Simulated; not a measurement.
# FHSi: interaction energy of a dimer with the counterpoise correction from a Python script

A script is to give the interaction energy of a dimer with the counterpoise correction; the system is FHSi. SMILES: F[SiH].

Computed with the Python package of the program. Level of theory: PBE0+D3(BJ)/def2-SVPD.

### 1 Starting point

Bond lengths: F1–Si2 1.566 Å, Si2–H3 1.464 Å. Angles: F1–Si2–H3 105.8°.

The script holds or builds the structure itself.

### 2 The script

run_dimer.py reads:

```python
# -*- coding: utf-8 -*-
"""Interaction energy of two FHSi molecules, with the counterpoise correction."""

import dft as az

FIRST = [
    ("F", (-1.1089, 0.0975, -0.6046)),
    ("Si", (0.1765, 0.5616, 0.1605)),
    ("H", (0.9325, -0.6591, 0.4441)),
]
SECOND = [
    ("F", (2.0011, 3.3373, 0.3876)),
    ("Si", (1.6846, 3.5649, 1.9045)),
    ("H", (0.8901, 4.7926, 1.9647)),
]

def energy(atoms, ghosts=()):
    molecule = az.Crystal.molecule()
    for symbol, xyz in atoms:
        molecule = molecule.atom(symbol, xyz)
    calc = (
        molecule.calculation()
        .basis(gaussian="def2-SVPD")
        .functional("pbe0", dispersion="d3bj")
    )
    deck = calc.input()
    if ghosts:
        deck = deck.set(az.key.basis.gaussian.ghost_atoms, [{"symbol": s, "position_ang": list(xyz)} for s, xyz in ghosts])
    return az.Session.from_dict(deck).plan().execute().report["free_energy_ev"]

# monomers in their own basis and in the basis of the dimer
both = energy(FIRST + SECOND)
alone = energy(FIRST) + energy(SECOND)
ghosted = energy(FIRST, SECOND) + energy(SECOND, FIRST)
print(f"dimer {both:.6f} eV")
print(f"interaction, uncorrected   {96.485332 * (both - alone):8.3f} kJ/mol")
print(f"interaction, counterpoise  {96.485332 * (both - ghosted):8.3f} kJ/mol")
print(f"basis-set superposition    {96.485332 * (alone - ghosted):8.3f} kJ/mol")
```

### 3 The input behind the calls

The engine receives this input (first run):

```yaml
crystal:
  periodic: [false, false, false]
  atoms:
    - { symbol: F, position_ang: [-1.1089, 0.0975, -0.6046] }
    - { symbol: Si, position_ang: [0.1765, 0.5616, 0.1605] }
    - { symbol: H, position_ang: [0.9325, -0.6591, 0.4441] }
    - { symbol: F, position_ang: [2.0011, 3.3373, 0.3876] }
    - { symbol: Si, position_ang: [1.6846, 3.5649, 1.9045] }
    - { symbol: H, position_ang: [0.8901, 4.7926, 1.9647] }
basis:
  gaussian:
    orbitals: def2-SVPD
hamiltonian:
  xc: pbe0
  dispersion: d3bj
```

### 4 Running it

Started as:

```
$ python run_dimer.py
```

Standard output:

```text
dimer -21199.665212 eV
interaction, uncorrected    -11.750 kJ/mol
interaction, counterpoise    -9.057 kJ/mol
basis-set superposition       2.693 kJ/mol
```

Run time: 8.4 s. Hardware: 1 thread of Arm Neoverse V1, shared host; peak memory 0.26 GiB.

### 5 What changed from run to run

The engine's inputs for some of the other runs:

Run 2, against run 1:

```diff
@@ -7,3 +6,0 @@
-    - { symbol: F, position_ang: [2.0011, 3.3373, 0.3876] }
-    - { symbol: Si, position_ang: [1.6846, 3.5649, 1.9045] }
-    - { symbol: H, position_ang: [0.8901, 4.7926, 1.9647] }
```

Run 4, against run 1:

```diff
@@ -7,3 +6,0 @@
-    - { symbol: F, position_ang: [2.0011, 3.3373, 0.3876] }
-    - { symbol: Si, position_ang: [1.6846, 3.5649, 1.9045] }
-    - { symbol: H, position_ang: [0.8901, 4.7926, 1.9647] }
@@ -12,0 +10,4 @@
+    ghost_atoms:
+      - { symbol: F, position_ang: [2.0011, 3.3373, 0.3876] }
+      - { symbol: Si, position_ang: [1.6846, 3.5649, 1.9045] }
+      - { symbol: H, position_ang: [0.8901, 4.7926, 1.9647] }
```

Run 5, against run 1:

```diff
@@ -4,3 +3,0 @@
-    - { symbol: F, position_ang: [-1.1089, 0.0975, -0.6046] }
-    - { symbol: Si, position_ang: [0.1765, 0.5616, 0.1605] }
-    - { symbol: H, position_ang: [0.9325, -0.6591, 0.4441] }
@@ -12,0 +10,4 @@
+    ghost_atoms:
+      - { symbol: F, position_ang: [-1.1089, 0.0975, -0.6046] }
+      - { symbol: Si, position_ang: [0.1765, 0.5616, 0.1605] }
+      - { symbol: H, position_ang: [0.9325, -0.6591, 0.4441] }
```

### 6 What each run gave

From the records of these 5 runs:

| run | system | ghost atoms | energy (eV) | SCF cycles | CPU time (s) |
| --- | --- | --- | --- | --- | --- |
| 1 | F2H2Si2 | not set | -21199.6652 | 14 | 2.7 |
| 2 | FHSi | not set | -10599.7717 | 13 | 0.55 |
| 3 | FHSi | not set | -10599.7717 | 13 | 0.55 |
| 4 | FHSi | a list of 3 | -10599.7869 | 13 | 2 |
| 5 | FHSi | a list of 3 | -10599.7844 | 13 | 2.1 |

Totals carry meaning only in balanced differences at one level of theory.

### 7 Outcome

| quantity | value |
| --- | --- |
| interaction energy, uncorrected | -11.750 kJ/mol |
| interaction energy, counterpoise | -9.057 kJ/mol |
| runs compared | 5 |

In words: The counterpoise correction takes away 23 % of the apparent binding. Uncorrected it is -11.750 kJ/mol, with the counterpoise correction -9.057 kJ/mol; the difference, 2.693 kJ/mol, is the superposition error. The dimer is a generated trial pose of unrelaxed monomers, not a minimum, so the figure is no binding energy, and the basis set is small.
